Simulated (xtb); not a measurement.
# C2H3OSSe− (SMILES C=C([Se-])[SH]=O): GFN1-xTB

Aim: the vertical ionisation energy of C2H3OSSe− at GFN1-xTB, from 2 runs. 

The results are computed with xtb 6.7.1.

4 further runs of the same task are left out: 4 set aside as unsound or not needed.

## (1) The structure to begin with

The species is C2H3OSSe− (8 atoms), meant as a singlet with charge -1. SMILES: `C=C([Se-])[SH]=O`. Geometry: a GFN2-xTB relaxation, a rough one for these elements and not checked as a minimum. This is one conformer, not always the lowest.

Bond lengths: C1–C2 1.321 Å, C2–Se3 1.862 Å, C2–S4 1.817 Å, S4–O5 1.479 Å, C1–H6 1.077 Å, C1–H7 1.080 Å, S4–H8 1.404 Å. Angles: C1–C2–Se3 129.3°, C1–C2–S4 119.4°, Se3–C2–S4 111.2°, C2–S4–O5 108.7°, C2–C1–H6 121.9°, C2–C1–H7 119.9°, C2–S4–H8 90.1°, O5–S4–H8 104.4°, H6–C1–H7 118.2°.

## (2) Energy and forces at GFN1-xTB

File mol.xyz:

```xyz
8

C     -0.26124     0.56000     1.08091
C      0.44861    -0.22736     0.29226
Se     2.18058    -0.87154     0.51839
S     -0.30600    -0.88559    -1.22365
O     -1.57482    -0.16688    -1.47170
H      0.13910     0.95697     1.99823
H     -1.26843     0.83247     0.80358
H      0.64220    -0.19807    -1.99802
```

Command:

```
$ xtb mol.xyz --chrg -1 --grad --gfn 1 --json > out.txt
```

The program printed:

```text
* xtb version 6.7.1
[...]
          :  # basis functions                  38          :
[...]
          :  # electrons                        30          :
[...]
          :  Hamiltonian                  GFN1-xTB          :
[...]
          :  net charge                         -1          :
          :  unpaired electrons                  0          :
[...]
   *** convergence criteria satisfied after 11 iterations ***
[...]
         ::                     SUMMARY                     ::
         :::::::::::::::::::::::::::::::::::::::::::::::::::::
         :: total energy             -17.711546102423 Eh    ::
         :: gradient norm              0.085707347907 Eh/a0 ::
         :: HOMO-LUMO gap              2.622521324745 eV    ::
         ::.................................................::
         :: SCC energy               -17.835935969229 Eh    ::
         :: -> electrostatic           0.167509628352 Eh    ::
         :: repulsion energy           0.127900843818 Eh    ::
         :: dispersion energy         -0.003510977012 Eh    ::
         :: halogen bond corr.         0.000000000000 Eh    ::
         :: add. restraining           0.000000000000 Eh    ::
         :: total charge              -1.000000000000 e     ::
         :::::::::::::::::::::::::::::::::::::::::::::::::::::
[...]
        15        2.0000           -0.1248895              -3.3984 (HOMO)
        16                         -0.0285136              -0.7759 (LUMO)
[...]
     #   Z sym  total        # sym  WBO       # sym  WBO       # sym  WBO
 ---------------------------------------------------------------------------
     1   6 C    3.943 --     2 C    1.763     6 H    0.977     7 H    0.972
                             3 Se   0.193
     2   6 C    3.918 --     1 C    1.763     3 Se   1.179     4 S    0.891
     3  34 Se   1.553 --     2 C    1.179     1 C    0.193
     4  16 S    3.585 --     5 O    1.652     8 H    0.923     2 C    0.891
     5   8 O    1.843 --     4 S    1.652
     6   1 H    1.025 --     1 C    0.977
     7   1 H    1.013 --     1 C    0.972
     8   1 H    1.046 --     4 S    0.923
 ---------------------------------------------------------------------------
[...]
          | TOTAL ENERGY              -17.711546102423 Eh   |
          | GRADIENT NORM               0.085707347907 Eh/α |
          | HOMO-LUMO GAP               2.622521324745 eV   |
           -------------------------------------------------
[...]
```

Standard error:

```text
normal termination of xtb
```

Wall time 0.046 s (1 thread of Intel Xeon Platinum 8259CL at 2.50GHz (Skylake/Cascade Lake), shared host).

## (3) Doublet neutral C2H3OSSe at the same level

File .CHRG:

```
0
```

File .UHF:

```
1
```

File mol.xyz:

```xyz
8
C2H3OSSe
C     -0.26124000     0.56000000     1.08091000
C      0.44861000    -0.22736000     0.29226000
Se     2.18058000    -0.87154000     0.51839000
S     -0.30600000    -0.88559000    -1.22365000
O     -1.57482000    -0.16688000    -1.47170000
H      0.13910000     0.95697000     1.99823000
H     -1.26843000     0.83247000     0.80358000
H      0.64220000    -0.19807000    -1.99802000
```

Command:

```
$ xtb mol.xyz --grad --gfn 1 | tee out.txt
```

The program printed:

```text
* xtb version 6.7.1
[...]
          :  # basis functions                  38          :
[...]
          :  # electrons                        29          :
[...]
          :  Hamiltonian                  GFN1-xTB          :
[...]
          :  net charge                          0          :
          :  unpaired electrons                  1          :
[...]
   *** convergence criteria satisfied after 12 iterations ***
[...]
         ::                     SUMMARY                     ::
         :::::::::::::::::::::::::::::::::::::::::::::::::::::
         :: total energy             -17.449783689723 Eh    ::
         :: gradient norm              0.036558289505 Eh/a0 ::
         :: HOMO-LUMO gap              3.702966168487 eV    ::
         ::.................................................::
         :: SCC energy               -17.574173556528 Eh    ::
         :: -> electrostatic           0.049816677802 Eh    ::
         :: repulsion energy           0.127900843818 Eh    ::
         :: dispersion energy         -0.003510977012 Eh    ::
         :: halogen bond corr.         0.000000000000 Eh    ::
         :: add. restraining           0.000000000000 Eh    ::
         :: total charge               0.000000000000 e     ::
         :::::::::::::::::::::::::::::::::::::::::::::::::::::
[...]
        15        1.3948           -0.4031551             -10.9704 (HOMO)
        16                         -0.2670736              -7.2674 (LUMO)
[...]
     #   Z sym  total        # sym  WBO       # sym  WBO       # sym  WBO
 ---------------------------------------------------------------------------
     1   6 C    3.867 --     2 C    1.816     6 H    0.974     7 H    0.964
     2   6 C    3.943 --     1 C    1.816     3 Se   1.149     4 S    0.894
     3  34 Se   1.306 --     2 C    1.149
     4  16 S    3.600 --     5 O    1.734     8 H    0.904     2 C    0.894
     5   8 O    1.922 --     4 S    1.734
     6   1 H    1.007 --     1 C    0.974
     7   1 H    1.004 --     1 C    0.964
     8   1 H    1.004 --     4 S    0.904
 ---------------------------------------------------------------------------
[...]
          | TOTAL ENERGY              -17.449783689723 Eh   |
          | GRADIENT NORM               0.036558289505 Eh/α |
          | HOMO-LUMO GAP               3.702966168487 eV   |
           -------------------------------------------------
[...]
```

Standard error:

```text
normal termination of xtb
```

Run time: 0.046 s. Hardware: 1 thread of Intel Xeon Platinum 8259CL at 2.50GHz (Skylake/Cascade Lake), shared host.

## (4) What came out

Level: GFN1-xTB.

```
                                             quantity         value
                      singlet C2H3OSSe−: total energy  -17.71155 Eh
                       singlet C2H3OSSe−: HOMO energy      -3.40 eV
                       singlet C2H3OSSe−: LUMO energy      -0.78 eV
                     singlet C2H3OSSe−: HOMO–LUMO gap       2.62 eV
                 singlet C2H3OSSe−: dispersion energy  -9.22 kJ/mol
          singlet C2H3OSSe−: largest force on an atom    2.705 eV/Å
               doublet neutral C2H3OSSe: total energy  -17.44978 Eh
              doublet neutral C2H3OSSe: dipole moment        4.08 D
doublet neutral C2H3OSSe: HOMO energy (partly filled)     -10.97 eV
                doublet neutral C2H3OSSe: LUMO energy      -7.27 eV
          doublet neutral C2H3OSSe: dispersion energy  -9.22 kJ/mol
   doublet neutral C2H3OSSe: largest force on an atom    1.232 eV/Å
  vertical detachment energy (to the doublet neutral)      7.123 eV
```

What this shows: Removing an electron at fixed nuclei costs 7.12 eV (164 kcal/mol). The largest force (singlet C2H3OSSe−) is 2.71 eV/Å: the shape isn't a stationary point for this species at this level. xTB total energies overstate such differences by several eV unless an empirical shift is taken off; none is applied here. Mulliken charges (singlet C2H3OSSe−) run from -0.58 on O5 to +0.20 on S4. Mulliken charges (doublet neutral C2H3OSSe) run from -0.47 on O5 to +0.25 on S4.
